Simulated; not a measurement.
**Li2B2Br: one candidate of a structure search**

Where does this trial cell of Li2B2Br go when cell and atoms are let free?

Program: an electronic-structure code. Level of theory: DFT PBE, scalar-relativistic, plane waves, PAW. These are calculated values, not measurements.

### 1 Starting point

It takes space group P6/mmm (No. 191, hexagonal). The conventional cell has a = 4.061 Å, b = 4.061 Å, c = 5.188 Å, α = 90.00°, β = 90.00°, γ = 120.00°. Li (site symmetry -6m2) has 3 Li at 2.34 Å and 3 Br at 2.34 Å and 2 B at 2.59 Å in its first shell of neighbours. B (site symmetry -6m2) has 3 B at 2.34 Å and 2 Li at 2.59 Å in its first shell of neighbours. Around Br (site symmetry 6/mmm) lie 6 Li at 2.34 Å.

Structure file:

```
CELL_PARAMETERS angstrom
4.06094 0.00000 0.00000
-2.03047 3.51688 0.00000
0.00000 0.00000 5.18844
ATOMIC_POSITIONS crystal
Li 0.33333 0.66667 0.50000
Li 0.66667 0.33333 0.50000
B 0.33333 0.66667 0.00000
B 0.66667 0.33333 0.00000
Br 0.00000 0.00000 0.50000
```

A structure generator made this guess: random cell by space group and Wyckoff sites (P6/mmm, No. 191). Lengths come from tabulated atomic sizes and are only a guess.

### 2 The guess as it stands, on a coarse mesh

File input.yaml:

```yaml
crystal:
  lattice:
    - [4.06094342, 0.0, 0.0]
    - [-2.03047171, 3.51688016, 0.0]
    - [0.0, 0.0, 5.18844003]
  atoms:
    - { symbol: Li, position: [0.33333333, 0.66666667, 0.5] }
    - { symbol: Li, position: [0.66666667, 0.33333333, 0.5] }
    - { symbol: B, position: [0.33333333, 0.66666667, 0.0] }
    - { symbol: B, position: [0.66666667, 0.33333333, 0.0] }
    - { symbol: Br, position: [0.0, 0.0, 0.5] }
basis:
  ecutwfc: 420
kpoints:
  mp_grid: { grid: [6, 6, 4] }
hamiltonian:
  xc: pbe
scf:
  occupations: { method: gaussian, width: 0.1 }
  lower_state_search: "off"
output:
  forces: true
  stress: true
  eigenvalues: true
```

Run with:

```bash
> dft run input.yaml --threads 1 --pin off --max-ram 2560MiB --backend cpu --events-out ev --progress --plain --runs-dir out
```

Log:

```text
Warning: RAYON_NUM_THREADS=1 ignored (pool sized by the plan → 1); use --threads N
Engine: dft, x86_64-unknown-linux-gnu
Pseudopotentials: kind: paw
Pseudopotential: Li, paw, valence charge 3, recommended cutoff 420 eV (normal), Li.paw
Pseudopotential: B, paw, valence charge 3, recommended cutoff 420 eV (normal), B.paw
Pseudopotential: Br, paw, valence charge 7, recommended cutoff 420 eV (normal), Br.paw
Functional definition: PBE
  parameter kappa = 0.804
  parameter beta = 0.06672455060314922
  exchange = pbe_x(kappa = kappa, mu = beta*pi^2/3)
  correlation = pbe_c(beta = beta)
Crystal: 5 atoms, lattice volume = 74.101 Å³
Basis set: ecut = 420 eV, 1433 PW (Γ), exchange–correlation on 60×60×72 points (8 copies of the dense FFT grid, shifted against one another)
Bands: 15, of which v1, the nominal top of the filled ones, is band 10 counted from 1 (9 counted from 0)
Symmetry: 24 space group operations
Space group: P6/mmm (ITA 191), of the structure as read, at distance tolerance 4.2e-5 Å
k-points: 21 of 144
Non-local potential: Li, projectors of the file, l = 0: 3, l = 1: 2, l = 2: 1
Non-local potential: B, projectors of the file, l = 0: 2, l = 1: 2, l = 2: 1
Non-local potential: Br, projectors of the file, l = 0: 2, l = 1: 2, l = 2: 2
PAW form: soft (Blöchl's): semilocal exchange-correlation on the pseudo side does not see the compensation charge
PAW one-centre angular grid: Li, 110 points (default); XC on 64 Gauss nodes
PAW one-centre angular grid: B, 110 points (default); XC on 64 Gauss nodes
PAW one-centre angular grid: Br, 110 points (default); XC on 64 Gauss nodes
Initial density: superposition of atomic densities (neutral atoms: chi_scale 0, normalization atom), corrected by the library's trained network
Initial wavefunctions: pseudopotential atomic-orbital guess
Functional: x = pbe(κ = 0.804, μ = 0.2195149727645171), c = pbe(β = 0.06672455060314922)
SCF iter   1: F=—  HF=-3500.183489 eV  |F-HF|=—  |Δ(HF+E_count)|=         —  Δρ=2.78e-3  dr2=2.03e-2  ethr=1.77e-3  ⟨swp⟩=6.7  Hψ=1900  notcnv=0
preconditioner: auto → Kerker (q_TF=auto, 2.175 Å⁻¹)  [metal: Δε(μ)=0.028 eV  Ē_g=7.746 eV  σ=0.100 eV  W_gap=0.15  n_scr=20 (ndim 8)  ℏωp=15.6 eV  f_vac=0.003  D(μ)=3.84/eV (n_scr^D=34)]
SCF iter   2: F=—  HF=-3500.181867 eV  |F-HF|=—  |Δ(HF+E_count)|=   1.62e-3  Δρ=1.67e-3  dr2=7.17e-3  ethr=1.07e-4  ⟨swp⟩=1.1  Hψ=486  notcnv=0
SCF iter   3: F=—  HF=-3500.182268 eV  |F-HF|=—  |Δ(HF+E_count)|=   4.01e-4  Δρ=6.84e-4  dr2=6.99e-4  ethr=3.77e-5  ⟨swp⟩=2.2  Hψ=390  notcnv=0
SCF iter   4: F=—  HF=-3500.182479 eV  |F-HF|=—  |Δ(HF+E_count)|=   2.10e-4  Δρ=1.52e-4  dr2=3.10e-5  ethr=3.68e-6  ⟨swp⟩=2.3  Hψ=435  notcnv=0
SCF iter   5: F=—  HF=-3500.182432 eV  |F-HF|=—  |Δ(HF+E_count)|=   4.67e-5  Δρ=4.69e-5  dr2=3.44e-6  ethr=1.63e-7  ⟨swp⟩=2.3  Hψ=463  notcnv=0
SCF iter   6: F=—  HF=-3500.182433 eV  |F-HF|=—  |Δ(HF+E_count)|=   1.38e-6  Δρ=1.17e-5  dr2=1.41e-7  ethr=1.81e-8  ⟨swp⟩=2.3  Hψ=445  notcnv=0
SCF iter   7: F=-3500.182433 eV  HF=-3500.182433 eV  |F-HF|=8.31e-9  |Δ(HF+E_count)|=   1.07e-7  Δρ=3.29e-6  dr2=9.86e-9  ethr=5.26e-10  ⟨swp⟩=9.1  Hψ=1583  notcnv=0
SCF 1 converged in 7 iterations: F = -3500.182433 eV  dr2 = 9.86e-9
SCF converged after 7 iterations
Free energy (F): -3500.182433 eV
Harris-Foulkes:  -3500.182433 eV  (|F-HF|=8.31e-9)
Internal energy: -3500.160119 eV  (E = F + TS)
E sigma→0 (E₀):  -3500.171276 eV
Entropy (-TS):   -0.022314 eV (-4.463 meV/atom)
Fermi energy:    4.683866 eV
--- Per-component energies (eV) ---
  E_band       = -187.641582
  E_kinetic    = 254.449615
  E_local      = -522.253315  (includes V_loc(G=0)·N_el)
  E_nonlocal   = 31.485908
  E_hartree    = 144.831680
  E_xc         = -343.883208
  E_vxc        = -199.190649  (∫ρ·V_xc dr)
  E_paw        = -2445.269920  (= ΣΔE_a)
  E_vpaw       = -41.796436  (= ΣTr[D̂ρ^β])
  E_aug_tail   = 0.000021  (compensation charges beyond the density's cutoff)
  E_ewald      = -619.520900
  E_smearing   = -0.022314  (= −TS)
  E_closure    = -0.000000  (closes the sum)
  Σ components = -3500.182433   (vs F -3500.182433, Δ=0.00e0)
--- Forces (eV/Å), atoms counted from 1 ---
  atom   1  Li    -0.00000000     0.00000000     0.00000000
  atom   2  Li     0.00000000    -0.00000000     0.00000000
  atom   3  B     -0.00000000    -0.00000000     0.00000000
  atom   4  B     -0.00000000     0.00000000     0.00000000
  atom   5  Br     0.00000000    -0.00000000     0.00000000
  max |Σ_I F_I| component: 1.20e-16 eV/Å
--- Stress (GPa, compression-positive) ---
       -4.749124       0.000000       0.000000
        0.000000      -4.749124       0.000000
        0.000000       0.000000      -0.076785
  P = ⅓ Tr σ = -3.1917 GPa (-31.917 kbar)
--- Band table (eV; the first three rows and the last of 21) ---
  k-point 0: bands = ["-42.6497", "-42.5095", "-12.2813", "-2.7772", "-0.7501", "-0.3850", "-0.3850", "4.6974", "4.6974", "5.0151", "5.3953", "7.9456", "7.9456", "8.3471", "8.4691"]
  k-point 1: bands = ["-42.6497", "-42.5095", "-12.2716", "-3.2536", "-0.3731", "-0.3731", "0.2113", "4.2005", "4.8600", "4.8600", "5.3357", "7.5092", "7.5092", "8.5011", "9.1580"]
  k-point 2: bands = ["-42.6497", "-42.5095", "-12.2617", "-3.5730", "-0.3610", "-0.3610", "1.3940", "3.0864", "5.0708", "5.0708", "5.2802", "7.0607", "7.0607", "8.6559", "9.0240"]
  k-point 20: bands = ["-42.5789", "-42.5789", "-12.1751", "-1.6491", "-1.6491", "-0.6449", "-0.6449", "0.0230", "4.0926", "5.9384", "5.9384", "9.1859", "9.6744", "9.6744", "10.7402"]
```

Run time: 1.5 s. Hardware: 1 thread of Intel Xeon Platinum 8488C (Sapphire Rapids), shared host; peak memory 0.38 GiB.

The probe gives pressure -3.2 GPa, largest force 0.00 eV/Å, gap on this mesh none (metal). A cheap, loose relaxation comes first.

### 3 A loose first relaxation

input.yaml: that of step 2 with these lines changed.

```diff
@@ -24 +24,6 @@
   eigenvalues: true
+relax:
+  adjacent_minimum: "off"
+  f_tol: 0.04
+  max_steps: 70
+  cell: { stress_tol: 0.4 }
```

Run with:

```bash
> dft run input.yaml --threads 1 --pin off --max-ram 2560MiB --backend cpu --events-out ev --progress --plain --runs-dir out
```

Log:

```text
Warning: RAYON_NUM_THREADS=1 ignored (pool sized by the plan → 1); use --threads N
[... 10 set-up lines as earlier in the session ...]
Crystal: 5 atoms, lattice volume = 74.101 Å³
Basis set: ecut = 420 eV, 1433 PW (Γ), exchange–correlation on 60×60×72 points (8 copies of the dense FFT grid, shifted against one another)
Bands: 15, of which v1, the nominal top of the filled ones, is band 10 counted from 1 (9 counted from 0)
[... 2 set-up lines as earlier in the session ...]
k-points: 21 of 144
[... 10 set-up lines as earlier in the session ...]
SCF iter   1: F=—  HF=-3500.183489 eV  |F-HF|=—  |Δ(HF+E_count)|=         —  Δρ=2.78e-3  dr2=2.03e-2  ethr=1.77e-3  ⟨swp⟩=6.7  Hψ=1900  notcnv=0
preconditioner: auto → Kerker (q_TF=auto, 2.175 Å⁻¹)  [metal: Δε(μ)=0.028 eV  Ē_g=7.746 eV  σ=0.100 eV  W_gap=0.15  n_scr=20 (ndim 8)  ℏωp=15.6 eV  f_vac=0.003  D(μ)=3.84/eV (n_scr^D=34)]
SCF iter   2: F=—  HF=-3500.181867 eV  |F-HF|=—  |Δ(HF+E_count)|=   1.62e-3  Δρ=1.67e-3  dr2=7.17e-3  ethr=1.07e-4  ⟨swp⟩=1.1  Hψ=486  notcnv=0
SCF iter   3: F=—  HF=-3500.182268 eV  |F-HF|=—  |Δ(HF+E_count)|=   4.01e-4  Δρ=6.84e-4  dr2=6.99e-4  ethr=3.77e-5  ⟨swp⟩=2.2  Hψ=390  notcnv=0
SCF iter   4: F=—  HF=-3500.182479 eV  |F-HF|=—  |Δ(HF+E_count)|=   2.10e-4  Δρ=1.52e-4  dr2=3.10e-5  ethr=3.68e-6  ⟨swp⟩=2.3  Hψ=435  notcnv=0
SCF iter   5: F=—  HF=-3500.182432 eV  |F-HF|=—  |Δ(HF+E_count)|=   4.67e-5  Δρ=4.69e-5  dr2=3.44e-6  ethr=1.63e-7  ⟨swp⟩=2.3  Hψ=463  notcnv=0
SCF iter   6: F=—  HF=-3500.182433 eV  |F-HF|=—  |Δ(HF+E_count)|=   1.38e-6  Δρ=1.17e-5  dr2=1.41e-7  ethr=1.81e-8  ⟨swp⟩=2.3  Hψ=445  notcnv=0
SCF iter   7: F=-3500.182433 eV  HF=-3500.182433 eV  |F-HF|=8.31e-9  |Δ(HF+E_count)|=   1.07e-7  Δρ=3.29e-6  dr2=9.86e-9  ethr=5.26e-10  ⟨swp⟩=9.1  Hψ=1583  notcnv=0
SCF 1 converged in 7 iterations: F = -3500.182433 eV  dr2 = 9.86e-9
relax step   1: F+E_penalty+E_count = -3500.18243338 eV  Δ(F+E_penalty+E_count) = +0.000e0 eV  max|allowed force component| = 4.089e-16 eV/Å  Δτ_max = 0.0000 Å  P = -3.192 GPa  Ω = 74.101 Å³  (7 SCF iters, dr2 threshold 1.00e-7 eV, accepted)
Crystal: 5 atoms, lattice volume = 71.382 Å³
Basis set: ecut = 420 eV, 1409 PW (Γ), exchange–correlation on 60×60×72 points (8 copies of the dense FFT grid, shifted against one another)
Initial density: handed on by an earlier stage of this run
Initial wavefunctions: those handed on with the density
iter 1 solved again at ethr=2.02e-5 eV; its pass at ethr=3.10e-3 eV (dr2=3.84e-3 eV) is discarded
SCF iter   1: F=—  HF=-3500.247583 eV  |F-HF|=—  |Δ(HF+E_count)|=         —  Δρ=2.06e-3  dr2=4.00e-3  ethr=2.02e-5  ⟨swp⟩=2.1  Hψ=2098  notcnv=0
preconditioner: auto → Kerker (q_TF=auto, 2.188 Å⁻¹)  [metal: Δε(μ)=0.009 eV  Ē_g=7.975 eV  σ=0.100 eV  W_gap=0.05  n_scr=20 (ndim 8)  ℏωp=15.8 eV  f_vac=0.000  D(μ)=4.27/eV (n_scr^D=40)]
SCF iter   2: F=—  HF=-3500.246509 eV  |F-HF|=—  |Δ(HF+E_count)|=   1.07e-3  Δρ=1.11e-3  dr2=1.21e-3  ethr=2.02e-5  ⟨swp⟩=1.0  Hψ=315  notcnv=0
SCF iter   3: F=—  HF=-3500.246108 eV  |F-HF|=—  |Δ(HF+E_count)|=   4.01e-4  Δρ=2.25e-4  dr2=6.76e-5  ethr=6.36e-6  ⟨swp⟩=2.3  Hψ=478  notcnv=0
SCF iter   4: F=—  HF=-3500.246062 eV  |F-HF|=—  |Δ(HF+E_count)|=   4.59e-5  Δρ=5.62e-5  dr2=6.35e-6  ethr=3.56e-7  ⟨swp⟩=2.4  Hψ=473  notcnv=0
SCF iter   5: F=—  HF=-3500.246064 eV  |F-HF|=—  |Δ(HF+E_count)|=   2.11e-6  Δρ=2.01e-5  dr2=5.80e-7  ethr=3.34e-8  ⟨swp⟩=2.4  Hψ=455  notcnv=0
SCF iter   6: F=-3500.246064 eV  HF=-3500.246064 eV  |F-HF|=2.09e-8  |Δ(HF+E_count)|=   3.31e-7  Δρ=5.40e-6  dr2=2.18e-8  ethr=2.63e-9  ⟨swp⟩=5.9  Hψ=1431  notcnv=0
SCF 2 converged in 6 iterations: F = -3500.246064 eV  dr2 = 2.18e-8
relax step   2: F+E_penalty+E_count = -3500.24606416 eV  Δ(F+E_penalty+E_count) = -6.363e-2 eV  max|allowed force component| = 9.011e-16 eV/Å  Δτ_max = 0.0000 Å  P = -1.643 GPa  Ω = 71.382 Å³  energy of the carried Pulay correction = +8.934e-4 eV  (6 SCF iters, dr2 threshold 5.00e-7 eV, accepted)
Crystal: 5 atoms, lattice volume = 68.838 Å³
Basis set: ecut = 420 eV, 1325 PW (Γ), exchange–correlation on 60×60×72 points (8 copies of the dense FFT grid, shifted against one another)
iter 1 solved again at ethr=2.47e-5 eV; its pass at ethr=3.10e-3 eV (dr2=4.69e-3 eV) is discarded
SCF iter   1: F=—  HF=-3500.281639 eV  |F-HF|=—  |Δ(HF+E_count)|=         —  Δρ=2.62e-3  dr2=5.27e-3  ethr=2.47e-5  ⟨swp⟩=2.4  Hψ=2304  notcnv=0
preconditioner: auto → none  [metal: Δε(μ)=0.070 eV  Ē_g=8.304 eV  σ=0.100 eV  W_gap=0.37  n_scr=8 (ndim 8)  ℏωp=16.1 eV  f_vac=0.000  D(μ)=3.71/eV (n_scr^D=34)]
SCF iter   2: F=—  HF=-3500.279490 eV  |F-HF|=—  |Δ(HF+E_count)|=   2.15e-3  Δρ=9.20e-4  dr2=5.87e-4  ethr=2.47e-5  ⟨swp⟩=2.6  Hψ=462  notcnv=0
SCF iter   3: F=—  HF=-3500.279220 eV  |F-HF|=—  |Δ(HF+E_count)|=   2.70e-4  Δρ=2.76e-4  dr2=1.17e-4  ethr=3.09e-6  ⟨swp⟩=2.1  Hψ=462  notcnv=0
SCF iter   4: F=—  HF=-3500.279173 eV  |F-HF|=—  |Δ(HF+E_count)|=   4.74e-5  Δρ=1.09e-4  dr2=6.15e-6  ethr=6.17e-7  ⟨swp⟩=2.0  Hψ=392  notcnv=0
SCF iter   5: F=-3500.279173 eV  HF=-3500.279173 eV  |F-HF|=1.66e-7  |Δ(HF+E_count)|=   1.59e-7  Δρ=3.41e-5  dr2=3.86e-7  ethr=2.63e-9  ⟨swp⟩=4.4  Hψ=1490  notcnv=0
SCF 3 converged in 5 iterations: F = -3500.279173 eV  dr2 = 3.86e-7
relax step   3: F+E_penalty+E_count = -3500.27917303 eV  Δ(F+E_penalty+E_count) = -3.311e-2 eV  max|allowed force component| = 1.092e-16 eV/Å  Δτ_max = 0.0000 Å  P = +0.861 GPa  Ω = 68.838 Å³  energy of the carried Pulay correction = +1.839e-3 eV  (5 SCF iters, dr2 threshold 5.00e-7 eV, accepted)
Crystal: 5 atoms, lattice volume = 69.996 Å³
Basis set: ecut = 420 eV, 1397 PW (Γ), exchange–correlation on 60×60×72 points (8 copies of the dense FFT grid, shifted against one another)
iter 1 solved again at ethr=2.81e-6 eV; its pass at ethr=3.10e-3 eV (dr2=5.34e-4 eV) is discarded
SCF iter   1: F=—  HF=-3500.282185 eV  |F-HF|=—  |Δ(HF+E_count)|=         —  Δρ=8.85e-4  dr2=6.99e-4  ethr=2.81e-6  ⟨swp⟩=3.1  Hψ=2076  notcnv=0
preconditioner: auto → none  [metal: Δε(μ)=0.063 eV  Ē_g=8.219 eV  σ=0.100 eV  W_gap=0.34  n_scr=8 (ndim 8)  ℏωp=16.0 eV  f_vac=0.000  D(μ)=3.68/eV (n_scr^D=34)]
SCF iter   2: F=—  HF=-3500.281941 eV  |F-HF|=—  |Δ(HF+E_count)|=   2.44e-4  Δρ=2.67e-4  dr2=9.11e-5  ethr=2.81e-6  ⟨swp⟩=2.6  Hψ=450  notcnv=0
SCF iter   3: F=—  HF=-3500.281887 eV  |F-HF|=—  |Δ(HF+E_count)|=   5.42e-5  Δρ=1.74e-4  dr2=4.47e-5  ethr=4.79e-7  ⟨swp⟩=2.0  Hψ=467  notcnv=0
SCF iter   4: F=-3500.281875 eV  HF=-3500.281875 eV  |F-HF|=2.73e-8  |Δ(HF+E_count)|=   1.19e-5  Δρ=3.04e-5  dr2=3.85e-7  ethr=2.63e-9  ⟨swp⟩=5.4  Hψ=1697  notcnv=0
SCF 4 converged in 4 iterations: F = -3500.281875 eV  dr2 = 3.85e-7
relax step   4: F+E_penalty+E_count = -3500.28187467 eV  Δ(F+E_penalty+E_count) = -2.702e-3 eV  max|allowed force component| = 9.437e-17 eV/Å  Δτ_max = 0.0000 Å  P = -0.066 GPa  Ω = 69.996 Å³  energy of the carried Pulay correction = +1.449e-3 eV  (4 SCF iters, dr2 threshold 5.00e-7 eV, accepted)
Basis set: ecut = 420 eV, 1397 PW (Γ), exchange–correlation on 54×54×72 points (8 copies of the dense FFT grid, shifted against one another)
Initial wavefunctions: pseudopotential atomic-orbital guess (no wavefunctions were taken with the density)
iter 1 solved again at ethr=2.91e-7 eV; its pass at ethr=3.10e-3 eV (dr2=5.53e-5 eV) is discarded
SCF iter   1: F=—  HF=-3500.280614 eV  |F-HF|=—  |Δ(HF+E_count)|=         —  Δρ=9.19e-5  dr2=8.46e-7  ethr=2.91e-7  ⟨swp⟩=3.7  Hψ=2899  notcnv=0
preconditioner: auto → none  [metal: Δε(μ)=0.062 eV  Ē_g=8.216 eV  σ=0.100 eV  W_gap=0.34  n_scr=8 (ndim 8)  ℏωp=16.0 eV  f_vac=0.000  D(μ)=3.73/eV (n_scr^D=34)]
SCF iter   2: F=—  HF=-3500.280776 eV  |F-HF|=—  |Δ(HF+E_count)|=   1.62e-4  Δρ=4.67e-5  dr2=2.14e-7  ethr=4.45e-9  ⟨swp⟩=2.0  Hψ=511  notcnv=0
SCF iter   3: F=—  HF=-3500.280781 eV  |F-HF|=—  |Δ(HF+E_count)|=   5.25e-6  Δρ=8.35e-6  dr2=1.13e-7  ethr=1.13e-9  ⟨swp⟩=2.1  Hψ=470  notcnv=0
SCF iter   4: F=-3500.280781 eV  HF=-3500.280781 eV  |F-HF|=6.58e-10  |Δ(HF+E_count)|=   2.04e-8  Δρ=1.88e-6  dr2=2.64e-9  ethr=1.68e-11  ⟨swp⟩=5.6  Hψ=1644  notcnv=0
SCF 5 converged in 4 iterations: F = -3500.280781 eV  dr2 = 2.64e-9
relax step   5: F+E_penalty+E_count = -3500.28078099 eV  Δ(F+E_penalty+E_count) = +1.094e-3 eV  max|allowed force component| = 1.055e-16 eV/Å  Δτ_max = 0.0000 Å  P = -0.078 GPa  Ω = 69.996 Å³  stress off target by 1.44e-1 GPa  SCF on the basis re-selected at this cell (its energy is not comparable with the rows above)  (4 SCF iters)
basis re-selected at this cell: Δ(F+E_penalty+E_count) = +1.094e-3 eV, ΔP = -0.012 GPa vs the last step (what re-selecting the basis moved, of the pressure what is left beyond the Pulay correction that the steps carried, after the strain that the cell walked since its last selection, with what the two solves' SCF thresholds leave and, on support functions, any second-order correction that the steps lacked; it is no measure of the basis error at this ecutwfc). The dense FFT grid was sized anew with the basis: this SCF ran on 27×27×36 points, the steps before it on 30×30×36, so part of this shift can come from that change (see relax.cell in the input reference). This SCF's stress stands 1.44e-1 GPa from its target on what of the cell is left free (relax.cell.stress_tol is 4.00e-1 GPa) and its largest allowed force component is 1.05e-16 eV/Å (relax.f_tol is 4.00e-2 eV/Å): within both
SCF converged after 4 iterations
Free energy (F): -3500.280781 eV
Harris-Foulkes:  -3500.280781 eV  (|F-HF|=6.58e-10)
Internal energy: -3500.262095 eV  (E = F + TS)
E sigma→0 (E₀):  -3500.271438 eV
Entropy (-TS):   -0.018686 eV (-3.737 meV/atom)
Fermi energy:    5.178187 eV
--- Per-component energies (eV) ---
  E_band       = -182.580008
  E_kinetic    = 258.577642
  E_local      = -529.805963  (includes V_loc(G=0)·N_el)
  E_nonlocal   = 31.279559
  E_hartree    = 150.167314
  E_xc         = -345.413941
  E_vxc        = -201.197218  (∫ρ·V_xc dr)
  E_paw        = -2445.309875  (= ΣΔE_a)
  E_vpaw       = -41.769236  (= ΣTr[D̂ρ^β])
  E_aug_tail   = 0.000030  (compensation charges beyond the density's cutoff)
  E_ewald      = -619.756862
  E_smearing   = -0.018686  (= −TS)
  E_closure    = 0.000000  (closes the sum)
  Σ components = -3500.280781   (vs F -3500.280781, Δ=0.00e0)
--- Forces (eV/Å), atoms counted from 1 ---
  atom   1  Li     0.00000000     0.00000000     0.00000000
  atom   2  Li     0.00000000     0.00000000     0.00000000
  atom   3  B     -0.00000000    -0.00000000     0.00000000
  atom   4  B     -0.00000000     0.00000000     0.00000000
  atom   5  Br    -0.00000000    -0.00000000     0.00000000
  max |Σ_I F_I| component: 1.02e-16 eV/Å
--- Stress (GPa, compression-positive) ---
       -0.143645      -0.000000       0.000000
       -0.000000      -0.143645       0.000000
        0.000000       0.000000       0.053819
  P = ⅓ Tr σ = -0.0778 GPa (-0.778 kbar)
--- Band table (eV; the first three rows and the last of 21) ---
  k-point 0: bands = ["-42.3933", "-42.1883", "-12.2019", "-2.5578", "-0.7478", "-0.1930", "-0.1930", "5.3412", "5.3412", "5.5619", "6.9210", "8.0865", "8.0865", "9.2910", "9.5564"]
  k-point 1: bands = ["-42.3933", "-42.1883", "-12.1938", "-3.0640", "-0.1853", "-0.1853", "0.2596", "4.6779", "5.4896", "5.4896", "6.8626", "7.7414", "7.7414", "9.7031", "9.9179"]
  k-point 2: bands = ["-42.3933", "-42.1883", "-12.1856", "-3.3883", "-0.1776", "-0.1776", "1.4402", "3.5198", "5.6826", "5.6826", "6.8084", "7.3711", "7.3711", "9.8503", "9.9887"]
  k-point 20: bands = ["-42.2895", "-42.2895", "-12.1055", "-1.6078", "-1.6078", "-0.1548", "-0.1548", "0.2866", "4.2937", "6.5642", "6.5642", "10.0748", "10.2622", "10.2622", "11.3766"]
--- Relaxed structure (4 steps of the walk, 4 accepted, 1 SCFs on fresh bases) ---
  F+E_penalty+E_count = -3500.28078099 eV   max|allowed force component| = 1.055e-16 eV/Å   (the final SCF, on the basis selected at the relaxed cell)
  cell:  # Å, volume = 69.9958 Å³
    - [3.8988249436308555, 0.0, 0.0]
    - [-1.9494124718154278, 3.376481446092753, 0.0]
    - [0.0, 0.0, 5.317087397348791]
  atoms:
    - { symbol: Li, position: [0.33333333333333337, 0.6666666666666667, 0.5] }
    - { symbol: Li, position: [0.6666666666666667, 0.33333333333333337, 0.5] }
    - { symbol: B, position: [0.33333333333333337, 0.6666666666666667, 0.0] }
    - { symbol: B, position: [0.6666666666666667, 0.33333333333333337, 0.0] }
    - { symbol: Br, position: [-4.292252786207121e-34, -5.549262187287214e-34, 0.5] }
```

It took 8.3 s on 1 thread of Intel Xeon Platinum 8488C (Sapphire Rapids), shared host; peak memory 0.41 GiB.

The steps of the relaxation:

| step | energy from step 1 (eV/cell) | largest force component (eV/Å) | pressure (GPa) | volume (Å³) |
| --- | --- | --- | --- | --- |
| 1 | 0.0000 | 0.0000 | -3.19 | 74.10 |
| 2 | -0.0636 | 0.0000 | -1.64 | 71.38 |
| 3 | -0.0967 | 0.0000 | 0.86 | 68.84 |
| 4 | -0.0994 | 0.0000 | -0.07 | 70.00 |
| 5 | -0.0983 | 0.0000 | -0.08 | 70.00 |

Step 1 is the start. Step 5 repeats the geometry before it on a plane-wave basis chosen anew for that cell, so its energy need not be comparable with the rows above.

|  | before | after | change |
| --- | --- | --- | --- |
| a (Å) | 4.061 | 3.899 | -4.0 % |
| b (Å) | 4.061 | 3.899 | -4.0 % |
| c (Å) | 5.188 | 5.317 | +2.5 % |
| volume (Å³/atom) | 14.82 | 14.00 | -5.5 % |
| shortest distance (Å) | 2.345 | 2.251 | -4.0 % |
| space group (0.01 Å) | P6/mmm | P6/mmm | same |

Forces and stress were held to the start's 24 operations: a distortion of lower symmetry was not tested.

(Continued in part 2 of 2.)
